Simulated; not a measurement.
# BI: candidate structures

Aim: relax 2 candidate structures of BI by the same steps and rank them by energy.

Method: DFT PBE, scalar-relativistic, plane waves, PAW.

## Step 1: The structure to begin with

The structure is hexagonal, space group P6/mmm (No. 191). Conventional cell: a = 5.855 Å, b = 5.855 Å, c = 4.724 Å, α = 90.00°, β = 90.00°, γ = 120.00°. B (site symmetry mmm) is surrounded by 6 I at 2.90 to 2.93 Å and 4 B at 2.93 Å. Around I (site symmetry 6/mmm) lie 6 B at 2.93 Å. I (site symmetry -6m2) is surrounded by 6 B at 2.90 Å.

Coordinates:

```cif
data_structure
_symmetry_space_group_name_H-M 'P 1'
_symmetry_Int_Tables_number 1
_cell_length_a 5.8546
_cell_length_b 5.8546
_cell_length_c 4.7236
_cell_angle_alpha 90.000
_cell_angle_beta 90.000
_cell_angle_gamma 120.000
_cell_volume 140.22
loop_
_atom_site_label
_atom_site_type_symbol
_atom_site_fract_x
_atom_site_fract_y
_atom_site_fract_z
_atom_site_occupancy
B1 B 0.50000 0.00000 0.00000 1
B2 B 0.50000 0.50000 0.00000 1
B3 B 0.00000 0.50000 0.00000 1
I1 I 0.00000 0.00000 0.00000 1
I2 I 0.33333 0.66667 0.50000 1
I3 I 0.66667 0.33333 0.50000 1
```

This is candidate A: CoSn type (P6/mmm, No. 191).

## Step 2: Quick check of gap, pressure and forces (candidate A)

File input.yaml:

```yaml
crystal:
  lattice:
    - [5.8546414207, 0.0, 0.0]
    - [-2.9273207103, 5.0702682004, 0.0]
    - [0.0, 0.0, 4.7236311462]
  atoms:
    - { symbol: B, position: [0.5, 0.0, 0.0] }
    - { symbol: B, position: [0.5, 0.5, 0.0] }
    - { symbol: B, position: [0.0, 0.5, 0.0] }
    - { symbol: I, position: [0.0, 0.0, 0.0] }
    - { symbol: I, position: [0.3333333333, 0.6666666667, 0.5] }
    - { symbol: I, position: [0.6666666667, 0.3333333333, 0.5] }
basis:
  ecutwfc: 420
kpoints:
  mp_grid: { grid: [6, 6, 4] }
hamiltonian:
  xc: pbe
scf:
  occupations: { method: gaussian, width: 0.1 }
  lower_state_search: "off"
output:
  forces: true
  stress: true
  eigenvalues: true
```

On the command line:

```
$ dft run input.yaml --threads 1 --pin off --max-ram 2560MiB --backend cpu --events-out ev --progress --plain --runs-dir out
```

Standard output, cut to the lines that bear on the results:

```text
[...]
SCF converged after 7 iterations
Free energy (F): -22995.422567 eV
[...]
E sigma→0 (E₀):  -22995.420556 eV
Entropy (-TS):   -0.004021 eV (-0.670 meV/atom)
Fermi energy:    7.390457 eV
[...]
--- Forces (eV/Å), atoms counted from 1 ---
  atom   1  B      0.00000000    -0.00000000     0.00000000
  atom   2  B      0.00000000     0.00000000     0.00000000
  atom   3  B      0.00000000     0.00000000     0.00000000
  atom   4  I     -0.00000000     0.00000000     0.00000000
  atom   5  I      0.00000000    -0.00000000     0.00000000
  atom   6  I     -0.00000000     0.00000000     0.00000000
[...]
--- Stress (GPa, compression-positive) ---
        1.841549      -0.000000       0.000000
       -0.000000       1.841549       0.000000
        0.000000       0.000000      -6.667697
  P = ⅓ Tr σ = -0.9949 GPa (-9.949 kbar)
--- Band table (eV; the first three rows and the last of 21) ---
[...]
```

It took 4 s on 1 thread of Intel Xeon at 2.60GHz (Ice Lake), shared host; peak memory 0.46 GiB.

The probe gives pressure -1.0 GPa, largest force 0.00 eV/Å, gap on this mesh none (metal). By this gap the next run takes a mesh of 6×6×8.

## Step 3: Full relaxation (candidate A)

Edit input.yaml of step 2 so:

```diff
@@ -15,3 +15,3 @@
 kpoints:
-  mp_grid: { grid: [6, 6, 4] }
+  mp_grid: { grid: [6, 6, 8] }
 hamiltonian:
@@ -20,3 +20,2 @@
   occupations: { method: gaussian, width: 0.1 }
-  lower_state_search: "off"
 output:
@@ -25 +24,10 @@
   eigenvalues: true
+  write_density: true
+  write_potential: true
+  elf: true
+  volumetric_format: npy
+relax:
+  adjacent_minimum: "off"
+  f_tol: 0.01
+  max_steps: 80
+  cell: { stress_tol: 0.05 }
```

On the command line:

```
$ dft run input.yaml --threads 1 --pin off --max-ram 2560MiB --backend cpu --events-out ev --progress --plain --runs-dir out
```

Standard output:

```text
Warning: RAYON_NUM_THREADS=1 ignored (pool sized by the plan → 1); use --threads N
Engine: dft, x86_64-unknown-linux-gnu
Pseudopotentials: kind: paw
Pseudopotential: B, paw, valence charge 3, recommended cutoff 420 eV (normal), B.paw
Pseudopotential: I, paw, valence charge 17, recommended cutoff 420 eV (normal), I.paw
Functional definition: PBE
  parameter kappa = 0.804
  parameter beta = 0.06672455060314922
  exchange = pbe_x(kappa = kappa, mu = beta*pi^2/3)
  correlation = pbe_c(beta = beta)
Crystal: 6 atoms, lattice volume = 140.219 Å³
Basis set: ecut = 420 eV, 2739 PW (Γ), exchange–correlation on 80×80×64 points (8 copies of the dense FFT grid, shifted against one another)
Bands: 36, of which v1, the nominal top of the filled ones, is band 30 counted from 1 (29 counted from 0)
Symmetry: 24 space group operations
Space group: P6/mmm (ITA 191), of the structure as read, at distance tolerance 5.2e-5 Å
k-points: 35 of 288
Non-local potential: B, projectors of the file, l = 0: 2, l = 1: 2, l = 2: 1
Non-local potential: I, projectors of the file, l = 0: 2, l = 1: 2, l = 2: 2, l = 3: 2
PAW form: soft (Blöchl's): semilocal exchange-correlation on the pseudo side does not see the compensation charge
PAW one-centre angular grid: B, 110 points (default); XC on 64 Gauss nodes
PAW one-centre angular grid: I, 590 points (default); XC on 64 Gauss nodes
Initial density: superposition of atomic densities (neutral atoms: chi_scale 0, normalization atom), corrected by the library's trained network
Initial wavefunctions: pseudopotential atomic-orbital guess
Functional: x = pbe(κ = 0.804, μ = 0.2195149727645171), c = pbe(β = 0.06672455060314922)
SCF iter   1: F=—  HF=-22995.450020 eV  |F-HF|=—  |Δ(HF+E_count)|=         —  Δρ=4.39e-3  dr2=6.71e-2  ethr=1.77e-3  ⟨swp⟩=6.1  Hψ=5179  notcnv=0
preconditioner: auto → LDOS  [metal: Δε(μ)=0.077 eV  Ē_g=7.265 eV  σ=0.100 eV  W_gap=0.37  n_scr=26 (ndim 8)  ℏωp=17.2 eV  f_vac=0.022  D(μ)=2.17/eV (n_scr^D=8)  β→1.0]
SCF iter   2: F=—  HF=-22995.437750 eV  |F-HF|=—  |Δ(HF+E_count)|=   1.23e-2  Δρ=2.34e-3  dr2=1.94e-2  ethr=1.12e-4  ⟨swp⟩=2.0  Hψ=2178  notcnv=0  defer=18
SCF iter   3: F=—  HF=-22995.432720 eV  |F-HF|=—  |Δ(HF+E_count)|=   5.03e-3  Δρ=2.53e-4  dr2=1.77e-4  ethr=3.23e-5  ⟨swp⟩=2.0  Hψ=1723  notcnv=0  defer=20
SCF iter   4: F=—  HF=-22995.432723 eV  |F-HF|=—  |Δ(HF+E_count)|=   2.86e-6  Δρ=5.56e-5  dr2=4.44e-6  ethr=2.95e-7  ⟨swp⟩=2.0  Hψ=1745  notcnv=0  defer=20
SCF iter   5: F=—  HF=-22995.432726 eV  |F-HF|=—  |Δ(HF+E_count)|=   3.67e-6  Δρ=1.65e-5  dr2=3.39e-7  ethr=7.40e-9  ⟨swp⟩=2.0  Hψ=2282  notcnv=0  defer=14
SCF iter   6: F=-22995.432726 eV  HF=-22995.432726 eV  |F-HF|=6.80e-10  |Δ(HF+E_count)|=   1.40e-7  Δρ=3.67e-6  dr2=1.77e-8  ethr=1.67e-10  ⟨swp⟩=12.8  Hψ=9398  notcnv=0
SCF 1 converged in 6 iterations: F = -22995.432726 eV  dr2 = 1.77e-8
relax step   1: F+E_penalty+E_count = -22995.43272639 eV  Δ(F+E_penalty+E_count) = +0.000e0 eV  max|allowed force component| = 2.139e-17 eV/Å  Δτ_max = 0.0000 Å  P = -1.182 GPa  Ω = 140.219 Å³  (6 SCF iters, dr2 threshold 1.00e-7 eV, accepted)
Crystal: 6 atoms, lattice volume = 136.831 Å³
Basis set: ecut = 420 eV, 2679 PW (Γ), exchange–correlation on 80×80×64 points (8 copies of the dense FFT grid, shifted against one another)
Initial density: handed on by an earlier stage of this run
Initial wavefunctions: those handed on with the density
iter 1 solved again at ethr=1.31e-4 eV; its pass at ethr=3.10e-3 eV (dr2=7.86e-2 eV) is discarded
SCF iter   1: F=—  HF=-22995.746107 eV  |F-HF|=—  |Δ(HF+E_count)|=         —  Δρ=4.90e-3  dr2=7.83e-2  ethr=1.31e-4  ⟨swp⟩=2.0  Hψ=6852  notcnv=0
preconditioner: auto → LDOS  [metal: Δε(μ)=0.036 eV  Ē_g=7.359 eV  σ=0.100 eV  W_gap=0.20  n_scr=26 (ndim 8)  ℏωp=17.4 eV  f_vac=0.013  D(μ)=2.79/eV (n_scr^D=20)  β→1.0]
SCF iter   2: F=—  HF=-22995.728502 eV  |F-HF|=—  |Δ(HF+E_count)|=   1.76e-2  Δρ=1.37e-3  dr2=2.64e-3  ethr=1.31e-4  ⟨swp⟩=2.0  Hψ=1823  notcnv=0
SCF iter   3: F=—  HF=-22995.727914 eV  |F-HF|=—  |Δ(HF+E_count)|=   5.88e-4  Δρ=4.22e-4  dr2=4.72e-4  ethr=4.39e-6  ⟨swp⟩=2.0  Hψ=1803  notcnv=0
SCF iter   4: F=—  HF=-22995.727854 eV  |F-HF|=—  |Δ(HF+E_count)|=   6.00e-5  Δρ=1.64e-4  dr2=6.62e-5  ethr=7.87e-7  ⟨swp⟩=2.3  Hψ=1701  notcnv=0
SCF iter   5: F=—  HF=-22995.727841 eV  |F-HF|=—  |Δ(HF+E_count)|=   1.32e-5  Δρ=4.73e-5  dr2=5.85e-6  ethr=1.10e-7  ⟨swp⟩=2.1  Hψ=1615  notcnv=0
SCF iter   6: F=-22995.727839 eV  HF=-22995.727839 eV  |F-HF|=4.30e-8  |Δ(HF+E_count)|=   1.38e-6  Δρ=6.71e-6  dr2=8.61e-8  ethr=1.00e-9  ⟨swp⟩=11.6  Hψ=10924  notcnv=0
SCF 2 converged in 6 iterations: F = -22995.727839 eV  dr2 = 8.61e-8
relax step   2: F+E_penalty+E_count = -22995.72783937 eV  Δ(F+E_penalty+E_count) = -2.951e-1 eV  max|allowed force component| = 6.939e-18 eV/Å  Δτ_max = 0.0000 Å  P = -0.697 GPa  Ω = 136.831 Å³  energy of the carried Pulay correction = +8.472e-4 eV  (6 SCF iters, dr2 threshold 6.00e-7 eV, accepted)
Crystal: 6 atoms, lattice volume = 133.781 Å³
Basis set: ecut = 420 eV, 2589 PW (Γ), exchange–correlation on 80×80×64 points (8 copies of the dense FFT grid, shifted against one another)
iter 1 solved again at ethr=1.54e-4 eV; its pass at ethr=3.10e-3 eV (dr2=9.23e-2 eV) is discarded
SCF iter   1: F=—  HF=-22995.986293 eV  |F-HF|=—  |Δ(HF+E_count)|=         —  Δρ=5.78e-3  dr2=9.20e-2  ethr=1.54e-4  ⟨swp⟩=1.9  Hψ=7207  notcnv=0
preconditioner: auto → Kerker (q_TF=auto, 2.387 Å⁻¹)  [metal: Δε(μ)=0.081 eV  Ē_g=7.542 eV  σ=0.100 eV  W_gap=0.41  n_scr=26 (ndim 8)  ℏωp=17.6 eV  f_vac=0.003  D(μ)=1.04/eV (n_scr^D=0)]
SCF iter   2: F=—  HF=-22995.968194 eV  |F-HF|=—  |Δ(HF+E_count)|=   1.81e-2  Δρ=2.93e-3  dr2=2.40e-2  ethr=1.53e-4  ⟨swp⟩=1.7  Hψ=1349  notcnv=0
SCF iter   3: F=—  HF=-22995.962782 eV  |F-HF|=—  |Δ(HF+E_count)|=   5.41e-3  Δρ=5.85e-4  dr2=7.91e-4  ethr=4.00e-5  ⟨swp⟩=2.0  Hψ=1642  notcnv=0
SCF iter   4: F=—  HF=-22995.962853 eV  |F-HF|=—  |Δ(HF+E_count)|=   7.08e-5  Δρ=1.94e-4  dr2=8.04e-5  ethr=1.32e-6  ⟨swp⟩=2.0  Hψ=1558  notcnv=0
SCF iter   5: F=—  HF=-22995.962913 eV  |F-HF|=—  |Δ(HF+E_count)|=   6.04e-5  Δρ=5.44e-5  dr2=6.00e-6  ethr=1.34e-7  ⟨swp⟩=2.0  Hψ=1776  notcnv=0
SCF iter   6: F=-22995.962917 eV  HF=-22995.962917 eV  |F-HF|=2.48e-7  |Δ(HF+E_count)|=   4.22e-6  Δρ=1.37e-5  dr2=3.24e-7  ethr=1.00e-9  ⟨swp⟩=12.2  Hψ=10998  notcnv=0
the search or the solves at the SCF's close seem to have found levels that the self-consistency loop had missed (the run counts 2). By its estimate they hold under 1e-12 electrons; where the run keeps them, the occupations were computed again with them
SCF 3 converged in 6 iterations: F = -22995.962917 eV  dr2 = 3.24e-7
relax step   3: F+E_penalty+E_count = -22995.96291743 eV  Δ(F+E_penalty+E_count) = -2.351e-1 eV  max|allowed force component| = 5.782e-18 eV/Å  Δτ_max = 0.0000 Å  P = -0.186 GPa  Ω = 133.781 Å³  energy of the carried Pulay correction = +1.622e-3 eV  (6 SCF iters, dr2 threshold 6.00e-7 eV, accepted)
[... 12 lines left out ...]
relax step   4: F+E_penalty+E_count = -22996.05295786 eV  Δ(F+E_penalty+E_count) = -9.004e-2 eV  max|allowed force component| = 6.939e-18 eV/Å  Δτ_max = 0.0000 Å  P = +0.409 GPa  Ω = 132.199 Å³  energy of the carried Pulay correction = +2.001e-3 eV  (7 SCF iters, dr2 threshold 6.00e-7 eV, accepted)
[... 12 lines left out ...]
relax step   5: F+E_penalty+E_count = -22996.05608832 eV  Δ(F+E_penalty+E_count) = -3.130e-3 eV  max|allowed force component| = 5.397e-18 eV/Å  Δτ_max = 0.0000 Å  P = +0.023 GPa  Ω = 134.236 Å³  energy of the carried Pulay correction = +1.425e-3 eV  (6 SCF iters, dr2 threshold 6.00e-7 eV, accepted)
[... 9 lines left out ...]
relax step   6: F+E_penalty+E_count = -22996.05615898 eV  Δ(F+E_penalty+E_count) = -7.066e-5 eV  max|allowed force component| = 3.335e-17 eV/Å  Δτ_max = 0.0000 Å  P = +0.007 GPa  Ω = 134.307 Å³  energy of the carried Pulay correction = +1.407e-3 eV  (5 SCF iters, dr2 threshold 2.72e-8 eV, accepted)
Basis set: ecut = 420 eV, 2647 PW (Γ), exchange–correlation on 90×90×54 points (8 copies of the dense FFT grid, shifted against one another)
Initial wavefunctions: pseudopotential atomic-orbital guess (no wavefunctions were taken with the density)
iter 1 solved again at ethr=3.30e-7 eV; its pass at ethr=3.10e-3 eV (dr2=1.98e-4 eV) is discarded
SCF iter   1: F=—  HF=-22996.039186 eV  |F-HF|=—  |Δ(HF+E_count)|=         —  Δρ=1.06e-3  dr2=4.07e-5  ethr=3.30e-7  ⟨swp⟩=3.1  Hψ=8483  notcnv=0
preconditioner: auto → Kerker (q_TF=auto, 2.385 Å⁻¹)  [metal: Δε(μ)=0.065 eV  Ē_g=7.659 eV  σ=0.100 eV  W_gap=0.35  n_scr=32 (ndim 8)  ℏωp=17.5 eV  f_vac=0.001  D(μ)=2.34/eV (n_scr^D=8)]
SCF iter   2: F=—  HF=-22996.053265 eV  |F-HF|=—  |Δ(HF+E_count)|=   1.41e-2  Δρ=5.38e-4  dr2=9.14e-6  ethr=6.79e-8  ⟨swp⟩=2.0  Hψ=1790  notcnv=0
SCF iter   3: F=—  HF=-22996.057827 eV  |F-HF|=—  |Δ(HF+E_count)|=   4.56e-3  Δρ=4.25e-5  dr2=1.65e-7  ethr=1.52e-8  ⟨swp⟩=2.0  Hψ=1792  notcnv=0
SCF iter   4: F=—  HF=-22996.057855 eV  |F-HF|=—  |Δ(HF+E_count)|=   2.81e-5  Δρ=4.11e-6  dr2=4.10e-8  ethr=2.76e-10  ⟨swp⟩=2.0  Hψ=1884  notcnv=0
SCF iter   5: F=—  HF=-22996.057855 eV  |F-HF|=—  |Δ(HF+E_count)|=   6.10e-8  Δρ=2.06e-6  dr2=1.48e-8  ethr=6.84e-11  ⟨swp⟩=2.0  Hψ=1683  notcnv=0
SCF iter   6: F=—  HF=-22996.057855 eV  |F-HF|=—  |Δ(HF+E_count)|=   9.14e-9  Δρ=5.61e-7  dr2=1.06e-9  ethr=2.47e-11  ⟨swp⟩=2.0  Hψ=1784  notcnv=0
SCF iter   7: F=—  HF=-22996.057855 eV  |F-HF|=—  |Δ(HF+E_count)|=  3.64e-10  Δρ=1.58e-7  dr2=9.52e-11  ethr=1.76e-12  ⟨swp⟩=2.0  Hψ=1708  notcnv=0
SCF iter   8: F=-22996.057855 eV  HF=-22996.057855 eV  |F-HF|=3.64e-12  |Δ(HF+E_count)|=  3.64e-12  Δρ=5.94e-8  dr2=8.41e-12  ethr=1.00e-12  ⟨swp⟩=6.7  Hψ=5932  notcnv=0
SCF 7 converged in 8 iterations: F = -22996.057855 eV  dr2 = 8.41e-12
relax step   7: F+E_penalty+E_count = -22996.05785493 eV  Δ(F+E_penalty+E_count) = -1.696e-3 eV  max|allowed force component| = 2.062e-17 eV/Å  Δτ_max = 0.0000 Å  P = +0.012 GPa  Ω = 134.307 Å³  stress off target by 2.16e-2 GPa  SCF on the basis re-selected at this cell (its energy is not comparable with the rows above)  (8 SCF iters)
basis re-selected at this cell: Δ(F+E_penalty+E_count) = -1.696e-3 eV, ΔP = +0.004 GPa vs the last step (what re-selecting the basis moved, of the pressure what is left beyond the Pulay correction that the steps carried, after the strain that the cell walked since its last selection, with what the two solves' SCF thresholds leave and, on support functions, any second-order correction that the steps lacked; it is no measure of the basis error at this ecutwfc). The dense FFT grid was sized anew with the basis: this SCF ran on 45×45×27 points, the steps before it on 40×40×32, so part of this shift can come from that change (see relax.cell in the input reference). This SCF's stress stands 2.16e-2 GPa from its target on what of the cell is left free (relax.cell.stress_tol is 5.00e-2 GPa) and its largest allowed force component is 2.06e-17 eV/Å (relax.f_tol is 1.00e-2 eV/Å): within both
SCF converged after 8 iterations
Free energy (F): -22996.057855 eV
Harris-Foulkes:  -22996.057855 eV  (|F-HF|=3.64e-12)
Internal energy: -22996.046158 eV  (E = F + TS)
E sigma→0 (E₀):  -22996.052007 eV
Entropy (-TS):   -0.011697 eV (-1.949 meV/atom)
Fermi energy:    8.346006 eV
--- Per-component energies (eV) ---
  E_band       = -1056.386879
  E_kinetic    = 670.697917
  E_local      = -5558.637439  (includes V_loc(G=0)·N_el)
  E_nonlocal   = -227.243969
  E_hartree    = 2896.351550
  E_xc         = -469.927022
  E_vxc        = -486.260612  (∫ρ·V_xc dr)
  E_paw        = -14678.381186  (= ΣΔE_a)
  E_vpaw       = -1247.645798  (= ΣTr[D̂ρ^β])
  E_aug_tail   = -0.000017  (compensation charges beyond the density's cutoff)
  E_ewald      = -5628.905994
  E_smearing   = -0.011697  (= −TS)
  E_closure    = 0.000000  (closes the sum)
  Σ components = -22996.057855   (vs F -22996.057855, Δ=0.00e0)
--- Forces (eV/Å), atoms counted from 1 ---
  atom   1  B      0.00000000     0.00000000    -0.00000000
  atom   2  B     -0.00000000     0.00000000    -0.00000000
  atom   3  B      0.00000000    -0.00000000     0.00000000
  atom   4  I     -0.00000000     0.00000000     0.00000000
  atom   5  I     -0.00000000    -0.00000000    -0.00000000
  atom   6  I      0.00000000     0.00000000     0.00000000
  max |Σ_I F_I| component: 2.31e-18 eV/Å
--- Stress (GPa, compression-positive) ---
        0.021643       0.000000       0.000000
        0.000000       0.021643       0.000000
        0.000000       0.000000      -0.008481
  P = ⅓ Tr σ = 0.0116 GPa (0.116 kbar)
--- Band table (eV; the first three rows and the last of 35) ---
  k-point 0: bands = ["-38.0922", "-38.0897", "-38.0544", "-38.0544", "-38.0532", "-38.0532", "-37.9663", "-37.9663", "-37.9635", "-37.9635", "-37.0359", "-37.0359", "-36.8964", "-36.8964", "-36.8478", "-6.7830", "-5.3673", "-4.3156", "0.9443", "0.9443", "3.1994", "3.1994", "3.2635", "3.8399", "5.6621", "6.6013", "6.6013", "7.2963", "7.5398", "8.1621", "8.1621", "8.5808", "8.5808", "10.6707", "11.5049", "11.5049"]
  k-point 1: bands = ["-38.0920", "-38.0895", "-38.0545", "-38.0545", "-38.0532", "-38.0532", "-37.9663", "-37.9663", "-37.9635", "-37.9635", "-37.0359", "-37.0359", "-36.8964", "-36.8964", "-36.8477", "-6.7000", "-5.3029", "-4.3069", "1.0697", "1.0697", "1.9054", "3.3103", "3.3103", "4.5139", "5.3217", "6.5688", "6.5688", "6.7798", "6.7798", "6.9543", "8.9492", "9.9778", "9.9778", "10.7050", "11.1342", "11.1342"]
  k-point 2: bands = ["-38.0915", "-38.0889", "-38.0546", "-38.0546", "-38.0534", "-38.0534", "-37.9663", "-37.9663", "-37.9635", "-37.9635", "-37.0359", "-37.0359", "-36.8965", "-36.8965", "-36.8473", "-6.4747", "-5.1361", "-4.3039", "0.6003", "1.4435", "1.4435", "3.1057", "3.6259", "3.6259", "5.3269", "5.3269", "5.9240", "6.4075", "6.4075", "7.3971", "10.3486", "10.3486", "10.7909", "11.0984", "11.3995", "11.3995"]
  k-point 34: bands = ["-38.0895", "-38.0895", "-38.0549", "-38.0542", "-38.0542", "-38.0535", "-37.9674", "-37.9648", "-37.9648", "-37.9623", "-37.0359", "-37.0359", "-36.8966", "-36.8966", "-36.8467", "-5.5243", "-5.5243", "-4.2771", "-0.2307", "-0.2307", "2.2823", "3.2449", "4.2204", "4.2204", "4.8836", "4.8836", "5.4395", "6.6309", "7.4121", "7.4121", "8.7396", "9.6464", "9.7146", "9.7146", "11.5047", "11.5047"]
--- Relaxed structure (6 steps of the walk, 6 accepted, 1 SCFs on fresh bases) ---
  F+E_penalty+E_count = -22996.05785493 eV   max|allowed force component| = 2.062e-17 eV/Å   (the final SCF, on the basis selected at the relaxed cell)
  cell:  # Å, volume = 134.3073 Å³
    - [6.202940166510092, -3.0584598453084184e-11, 0.0]
    - [-3.1014700832285578, 5.371903762367907, 0.0]
    - [0.0, 0.0, 4.030636627034887]
  atoms:
    - { symbol: B, position: [0.49999999999999994, 0.0, 0.0] }
    - { symbol: B, position: [0.49999999999999983, 0.4999999999999999, 0.0] }
    - { symbol: B, position: [0.0, 0.49999999999999994, 0.0] }
    - { symbol: I, position: [-1.843437317376421e-35, 4.537070292011164e-35, 0.0] }
    - { symbol: I, position: [0.3333333333333332, 0.6666666666666667, 0.5] }
    - { symbol: I, position: [0.6666666666666665, 0.3333333333333333, 0.5] }
```

It took 54 s on 1 thread of Intel Xeon at 2.60GHz (Ice Lake), shared host; peak memory 0.53 GiB.

Step by step:

```csv
step,energy from step 1 (eV/cell),largest force component (eV/Å),pressure (GPa),volume (Å³)
1,0.0000,0.0000,-1.18,140.22
2,-0.2951,0.0000,-0.70,136.83
3,-0.5302,0.0000,-0.19,133.78
4,-0.6202,0.0000,0.41,132.20
5,-0.6234,0.0000,0.02,134.24
6,-0.6234,0.0000,0.01,134.31
7,-0.6251,0.0000,0.01,134.31
```

Step 1 is the start. Step 7 repeats the geometry before it on a plane-wave basis chosen anew for that cell, so its energy need not be comparable with the rows above.

|  | before | after | change |
| --- | --- | --- | --- |
| a (Å) | 5.855 | 6.203 | +5.9 % |
| b (Å) | 5.855 | 6.203 | +5.9 % |
| c (Å) | 4.724 | 4.031 | -14.7 % |
| volume (Å³/atom) | 23.37 | 22.38 | -4.2 % |
| shortest distance (Å) | 2.904 | 2.696 | -7.2 % |
| space group (0.01 Å) | P6/mmm | P6/mmm | same |

The run keeps the 24 symmetry operations of the start, so it could not have lowered the symmetry.

Density in a lattice plane of the grid's cell (edges 6.20 and 6.20 Å, at 0.000 of the third edge), which holds B and I.

Values in e/Å³, 12 rows by 12 columns:
```
 6.61  0.98  0.25  0.12  0.28  0.54  0.54  0.28  0.13  0.24  0.86  6.06
 0.62  0.25  0.10  0.10  0.22  0.32  0.22  0.11  0.10  0.23  0.60  0.86
 0.16  0.12  0.10  0.10  0.12  0.12  0.10  0.10  0.12  0.17  0.23  0.24
 0.22  0.28  0.22  0.12  0.10  0.13  0.22  0.28  0.21  0.12  0.10  0.13
 0.49  0.54  0.32  0.12  0.13  0.32  0.53  0.50  0.28  0.10  0.11  0.28
 0.28  0.54  0.22  0.10  0.22  0.53  0.29  0.53  0.22  0.10  0.22  0.54
 0.49  0.28  0.11  0.10  0.28  0.50  0.53  0.32  0.13  0.12  0.32  0.54
 0.22  0.13  0.10  0.12  0.21  0.28  0.22  0.13  0.10  0.12  0.22  0.28
 0.16  0.24  0.23  0.17  0.12  0.10  0.10  0.12  0.12  0.10  0.10  0.12
 0.62  0.86  0.60  0.23  0.10  0.11  0.22  0.32  0.22  0.10  0.10  0.25
 6.61  6.06  0.86  0.24  0.13  0.28  0.54  0.54  0.28  0.12  0.25  0.98
19.06  6.61  0.62  0.16  0.22  0.49  0.28  0.49  0.22  0.16  0.62  6.61
```
Columns run along the first of these edges and rows up along the second, over one cell in 12 and 12 even steps from the bottom left corner. Atoms in the plane (fractional): B at (0.50, 1.00), B at (0.50, 0.50), B at (0.00, 0.50), I at (1.00, 0.00).

ELF in the same plane.

Values, 12 rows by 12 columns:
```
0.36 0.60 0.55 0.23 0.74 0.70 0.66 0.73 0.26 0.58 0.60 0.37
0.62 0.55 0.18 0.17 0.59 0.75 0.59 0.20 0.17 0.58 0.62 0.60
0.38 0.23 0.17 0.11 0.16 0.16 0.11 0.17 0.23 0.38 0.58 0.58
0.60 0.74 0.59 0.16 0.08 0.19 0.59 0.74 0.60 0.23 0.17 0.26
0.58 0.70 0.75 0.16 0.19 0.73 0.66 0.62 0.74 0.17 0.20 0.73
0.02 0.66 0.59 0.11 0.59 0.66 0.02 0.66 0.59 0.11 0.59 0.66
0.58 0.73 0.20 0.17 0.74 0.62 0.66 0.73 0.19 0.16 0.75 0.70
0.60 0.26 0.17 0.23 0.60 0.74 0.59 0.19 0.08 0.16 0.59 0.74
0.38 0.58 0.58 0.38 0.23 0.17 0.11 0.16 0.16 0.11 0.17 0.23
0.62 0.60 0.62 0.58 0.17 0.20 0.59 0.75 0.59 0.17 0.18 0.55
0.36 0.37 0.60 0.58 0.26 0.73 0.66 0.70 0.74 0.23 0.55 0.60
0.78 0.36 0.62 0.38 0.60 0.58 0.02 0.58 0.60 0.38 0.62 0.36
```
Columns run along the first of these edges and rows up along the second, over one cell in 12 and 12 even steps from the bottom left corner. Atoms in the plane (fractional): B at (0.50, 1.00), B at (0.50, 0.50), B at (0.00, 0.50), I at (1.00, 0.00).

Both are smooth fields of the valence electrons: close to the nuclei they are not physical.

Maxima of ELF outside the ion cores: 0.85 in the shell around B, 0.8 Å from B; 0.81 beside I, off the lines to its neighbours, 1.3 Å from I.

(Part 1 of 4 ends here.)
